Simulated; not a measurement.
**The first electron to leave Cn⁵⁺**

Aim: remove one electron from each of the outer sub-shells of Cn⁵⁺ ([Rn] 5f14 6d7) in turn, let the ion relax, and find the cheapest removal. The parent's configuration is the lowest that an earlier search found at this level.

Program: a radial shooting solver on a logarithmic mesh, Libxc functionals. Level of theory: scalar-relativistic Kohn-Sham, PBE, spin-polarised, spherical densities, finite nucleus; open shells are filled with parallel spins first. These are calculated values, not measurements, unless marked.

2 further runs of the same task are left out: 2 set aside as unsound or not needed.

### Step 1. The atom as given

| Quantity | Value |
| --- | --- |
| element | copernicium (Z = 112) |
| charge | +5 |
| electrons | 107 |
| configuration | [Rn] 5f14 6d7 |
| nuclear rms radius | 6.0716 fm |

The outer shells:

Cn⁵⁺
```
[Rn] core
5f [↑↓][↑↓][↑↓][↑↓][↑↓][↑↓][↑↓]
6d [↑↓][↑↓][↑ ][↑ ][↑ ]
```

In the logs a row gives level, spin channel, occupation and eigenvalue; Etot, Ekin, Encl (electron-nucleus), Eh (Hartree) and Exc are energies, all in hartree; err is the last residual, it the number of iterations.

### Step 2. The parent, Cn⁵⁺

The parent was computed earlier with the same settings: E = -46902.776263 hartree. Its outer levels (eV):

| level | occupation | energy (eV) |
| --- | --- | --- |
| 6s up | 1 | -198.69 |
| 6s down | 1 | -197.72 |
| 5f up | 7 | -135.71 |
| 5f down | 7 | -135.29 |
| 6p up | 3 | -123.58 |
| 6p down | 3 | -121.78 |
| 6d up | 5 | -66.782 |
| 6d down | 2 | -64.514 |

### Step 3. Remove 6d: [Rn] 5f14 6d6

Settings of this run:

```text
Z 112
configuration [Rn] 5f14 6d6
relativity scalar-relativistic
functional pbe,pbe
spin polarised
nucleus finite rms 6.0716 fm
c 137.035999084
```

The program printed:

```text
1s      1   1.0000       -7064.22014876
2s      1   1.0000       -1440.19181834
2p      1   3.0000       -1082.93332904
3s      1   1.0000        -387.87080693
3p      1   3.0000        -292.56204789
3d      1   5.0000        -234.63323840
4s      1   1.0000        -112.63237047
4p      1   3.0000         -81.79487297
4d      1   5.0000         -59.75542155
4f      1   7.0000         -39.29219405
5s      1   1.0000         -31.18790951
5p      1   3.0000         -20.93311941
5d      1   5.0000         -12.91617561
5f      1   7.0000          -5.58630025
6s      1   1.0000          -7.89720277
6p      1   3.0000          -5.12256522
6d      1   5.0000          -2.99251279
1s      2   1.0000       -7064.22032533
2s      2   1.0000       -1440.18467289
2p      2   3.0000       -1082.92653215
3s      2   1.0000        -387.86781178
3p      2   3.0000        -292.55903279
3d      2   5.0000        -234.62790176
4s      2   1.0000        -112.62617091
4p      2   3.0000         -81.78951288
4d      2   5.0000         -59.74897153
4f      2   7.0000         -39.28596309
5s      2   1.0000         -31.17338024
5p      2   3.0000         -20.92054273
5d      2   5.0000         -12.90388245
5f      2   7.0000          -5.56349249
6s      2   1.0000          -7.84507652
6p      2   3.0000          -5.02688576
6d      2   1.0000          -2.87246796
Etot -46900.15756516586
Ekin 62061.660166470465
Encl -124685.53894959127
Eh 16403.662160170352
Exc -679.9409422154059
err 1.5693948938049706e-08
it 15
```

E − E(parent) = 71.258 eV.

### Step 4. Remove 6p: [Hg] 5f14 6p5 6d7

Settings, as their differences from step 3:

```diff
@@ -1,3 +1,3 @@
 Z 112
-configuration [Rn] 5f14 6d6
+configuration [Hg] 5f14 6p5 6d7
 relativity scalar-relativistic
```

The program printed:

```text
1s      1   1.0000       -7064.35842312
2s      1   1.0000       -1440.30951581
2p      1   3.0000       -1083.05119378
3s      1   1.0000        -387.98346774
3p      1   3.0000        -292.67471239
3d      1   5.0000        -234.74459583
4s      1   1.0000        -112.74484349
4p      1   3.0000         -81.90734183
4d      1   5.0000         -59.86747727
4f      1   7.0000         -39.40404381
5s      1   1.0000         -31.29846192
5p      1   3.0000         -21.04292343
5d      1   5.0000         -13.02493354
5f      1   7.0000          -5.69040988
6s      1   1.0000          -7.99054642
6p      1   3.0000          -5.19447519
6d      1   5.0000          -3.03583939
1s      2   1.0000       -7064.35513498
2s      2   1.0000       -1440.30200710
2p      2   3.0000       -1083.04322100
3s      2   1.0000        -387.97906168
3p      2   3.0000        -292.67029501
3d      2   5.0000        -234.73842407
4s      2   1.0000        -112.73699490
4p      2   3.0000         -81.90010675
4d      2   5.0000         -59.85919508
4f      2   7.0000         -39.39609276
5s      2   1.0000         -31.28091490
5p      2   3.0000         -21.02764716
5d      2   5.0000         -13.00831121
5f      2   7.0000          -5.66002724
6s      2   1.0000          -7.92332903
6p      2   2.0000          -5.09114890
6d      2   2.0000          -2.92308882
Etot -46898.001057393165
Ekin 62058.88399986518
Encl -124669.79585119794
Eh 16392.639167817775
Exc -679.7283738781869
err 1.2403406497224348e-08
it 15
```

E − E(parent) = 129.94 eV.

### Step 5. Remove 5f: [Rn] 5f13 6d7

Settings of this run:

```text
Z 112
configuration [Rn] 5f13 6d7
relativity scalar-relativistic
functional pbe,pbe
spin polarised
nucleus finite rms 6.0716 fm
c 137.035999084
```

The program printed:

```text
1s      1   1.0000       -7064.57014964
2s      1   1.0000       -1440.55914704
2p      1   3.0000       -1083.30136473
3s      1   1.0000        -388.27502461
3p      1   3.0000        -292.96720450
3d      1   5.0000        -235.03637088
4s      1   1.0000        -113.02204668
4p      1   3.0000         -82.17995395
4d      1   5.0000         -60.13978871
4f      1   7.0000         -39.68367112
5s      1   1.0000         -31.55617998
5p      1   3.0000         -21.28466643
5d      1   5.0000         -13.24495960
5f      1   7.0000          -5.87244700
6s      1   1.0000          -8.09175603
6p      1   3.0000          -5.24899307
6d      1   5.0000          -3.05807304
1s      2   1.0000       -7064.57026899
2s      2   1.0000       -1440.55305331
2p      2   3.0000       -1083.29542175
3s      2   1.0000        -388.26264402
3p      2   3.0000        -292.95344543
3d      2   5.0000        -235.02287658
4s      2   1.0000        -113.01047290
4p      2   3.0000         -82.17048084
4d      2   5.0000         -60.12867605
4f      2   7.0000         -39.66906064
5s      2   1.0000         -31.51872036
5p      2   3.0000         -21.24284119
5d      2   5.0000         -13.20178005
5f      2   6.0000          -5.82390413
6s      2   1.0000          -8.03111134
6p      2   3.0000          -5.16629939
6d      2   2.0000          -2.96572521
Etot -46897.38035341057
Ekin 62059.666760256994
Encl -124646.87079407713
Eh 16369.076671441184
Exc -679.2529910316209
err 1.0990684522176366e-08
it 15
```

E − E(parent) = 146.83 eV.

### Step 6. Remove 6s: [Xe] 4f14 5d10 5f14 6s1 6p6 6d7

Settings of this run:

```text
Z 112
configuration [Xe] 4f14 5d10 5f14 6s1 6p6 6d7
relativity scalar-relativistic
functional pbe,pbe
spin polarised
nucleus finite rms 6.0716 fm
c 137.035999084
```

The program printed:

```text
1s      1   1.0000       -7064.46978104
2s      1   1.0000       -1440.41149321
2p      1   3.0000       -1083.15150323
3s      1   1.0000        -388.08273490
3p      1   3.0000        -292.77370230
3d      1   5.0000        -234.84357133
4s      1   1.0000        -112.84482352
4p      1   3.0000         -82.00724035
4d      1   5.0000         -59.96730266
4f      1   7.0000         -39.50366754
5s      1   1.0000         -31.39548583
5p      1   3.0000         -21.13863307
5d      1   5.0000         -13.11781296
5f      1   7.0000          -5.77377202
6s      1   1.0000          -8.05171751
6p      1   3.0000          -5.23145587
6d      1   5.0000          -3.05183346
1s      2   1.0000       -7064.46315121
2s      2   1.0000       -1440.40201778
2p      2   3.0000       -1083.14268211
3s      2   1.0000        -388.07698461
3p      2   3.0000        -292.76802858
3d      2   5.0000        -234.83601977
4s      2   1.0000        -112.83509254
4p      2   3.0000         -81.99752493
4d      2   5.0000         -59.95616044
4f      2   7.0000         -39.49304684
5s      2   1.0000         -31.37566872
5p      2   3.0000         -21.11935099
5d      2   5.0000         -13.09359634
5f      2   7.0000          -5.73445020
6s      2   0.0000          -7.97601148
6p      2   3.0000          -5.13324505
6d      2   2.0000          -2.95142515
Etot -46895.16601330628
Ekin 62052.462553378195
Encl -124651.52696644532
Eh 16383.449089107922
Exc -679.5506893470762
err 1.079534893783352e-08
it 15
```

E − E(parent) = 207.09 eV.

### Step 7. Ion rearranged (move 6d to 7s after a removal): [Rn] 5f14 6d5 7s1

Settings of this run:

```text
Z 112
configuration [Rn] 5f14 6d5 7s1
relativity scalar-relativistic
functional pbe,pbe
spin polarised
nucleus finite rms 6.0716 fm
c 137.035999084
```

The program printed:

```text
1s      1   1.0000       -7064.32874094
2s      1   1.0000       -1440.30844773
2p      1   3.0000       -1083.05013724
3s      1   1.0000        -387.98401675
3p      1   3.0000        -292.67498068
3d      1   5.0000        -234.74728847
4s      1   1.0000        -112.74397238
4p      1   3.0000         -81.90617518
4d      1   5.0000         -59.86699712
4f      1   7.0000         -39.40356402
5s      1   1.0000         -31.29857693
5p      1   3.0000         -21.04315178
5d      1   5.0000         -13.02647447
5f      1   7.0000          -5.69662147
6s      1   1.0000          -8.00775748
6p      1   3.0000          -5.22683862
6d      1   5.0000          -3.08288304
7s      1   1.0000          -2.78315014
1s      2   1.0000       -7064.32753134
2s      2   1.0000       -1440.29851524
2p      2   3.0000       -1083.04074751
3s      2   1.0000        -387.97949849
3p      2   3.0000        -292.67045859
3d      2   5.0000        -234.73978988
4s      2   1.0000        -112.73506340
4p      2   3.0000         -81.89819888
4d      2   5.0000         -59.85752077
4f      2   7.0000         -39.39444612
5s      2   1.0000         -31.27842689
5p      2   3.0000         -21.02527328
5d      2   5.0000         -13.00814232
5f      2   7.0000          -5.66347318
6s      2   1.0000          -7.93441358
6p      2   3.0000          -5.09314069
6d      2   0.0000          -2.90684265
7s      2   0.0000          -2.62202487
Etot -46900.017000181644
Ekin 62062.566820558495
Encl -124675.05236569545
Eh 16392.342877886767
Exc -679.8743329314598
err 7.668406816080214e-09
it 15
```

E − E(parent) = 75.083 eV.

### Step 8. Ion rearranged (move 6d to 7p after a removal): [Rn] 5f14 6d5 7p1

Settings of this run:

```text
Z 112
configuration [Rn] 5f14 6d5 7p1
relativity scalar-relativistic
functional pbe,pbe
spin polarised
nucleus finite rms 6.0716 fm
c 137.035999084
```

The program printed:

```text
1s      1   1.0000       -7064.40811965
2s      1   1.0000       -1440.38654563
2p      1   3.0000       -1083.12812821
3s      1   1.0000        -388.06231281
3p      1   3.0000        -292.75325735
3d      1   5.0000        -234.82553570
4s      1   1.0000        -112.82239001
4p      1   3.0000         -81.98444065
4d      1   5.0000         -59.94519521
4f      1   7.0000         -39.48181600
5s      1   1.0000         -31.37660446
5p      1   3.0000         -21.12063641
5d      1   5.0000         -13.10329632
5f      1   7.0000          -5.77278187
6s      1   1.0000          -8.08329965
6p      1   3.0000          -5.29786852
6d      1   5.0000          -3.14168626
7p      1   1.0000          -2.07607573
1s      2   1.0000       -7064.40756672
2s      2   1.0000       -1440.37684791
2p      2   3.0000       -1083.11871421
3s      2   1.0000        -388.05796680
3p      2   3.0000        -292.74888575
3d      2   5.0000        -234.81816912
4s      2   1.0000        -112.81368103
4p      2   3.0000         -81.97680129
4d      2   5.0000         -59.93609914
4f      2   7.0000         -39.47304537
5s      2   1.0000         -31.35645004
5p      2   3.0000         -21.10309878
5d      2   5.0000         -13.08562023
5f      2   7.0000          -5.74010298
6s      2   1.0000          -8.00919716
6p      2   3.0000          -5.16561168
6d      2   0.0000          -2.97219520
7p      2   0.0000          -1.94450945
Etot -46899.268902088974
Ekin 62061.037245899046
Encl -124664.78724684645
Eh 16384.207037440137
Exc -679.725938581709
err 5.5655820470327e-09
it 15
```

E − E(parent) = 95.440 eV.

### Step 9. Summary of results

| case | final configuration | Δ-SCF (eV) | −ε of the level emptied (eV) |
| --- | --- | --- | --- |
| remove 6d | [Rn] 5f14 6d6 | 71.258 | 64.514 |
| ion rearranged (move 6d to 7s after a removal) | [Rn] 5f14 6d5 7s1 | 75.083 | - |
| ion rearranged (move 6d to 7p after a removal) | [Rn] 5f14 6d5 7p1 | 95.440 | - |
| remove 6p | [Hg] 5f14 6p5 6d7 | 129.94 | 121.78 |
| remove 5f | [Rn] 5f13 6d7 | 146.83 | 135.29 |
| remove 6s | [Xe] 4f14 5d10 5f14 6s1 6p6 6d7 | 207.09 | 197.72 |

In words: The 6d electron leaves first, at 71.258 eV; the next cheapest, 6p, costs 129.94 eV. 6d is also the highest occupied level of the parent.

Time and hardware: 7 timed runs behind this took 0.34 to 0.36 s of wall time each (median 0.35 s), on one thread (processor not recorded).
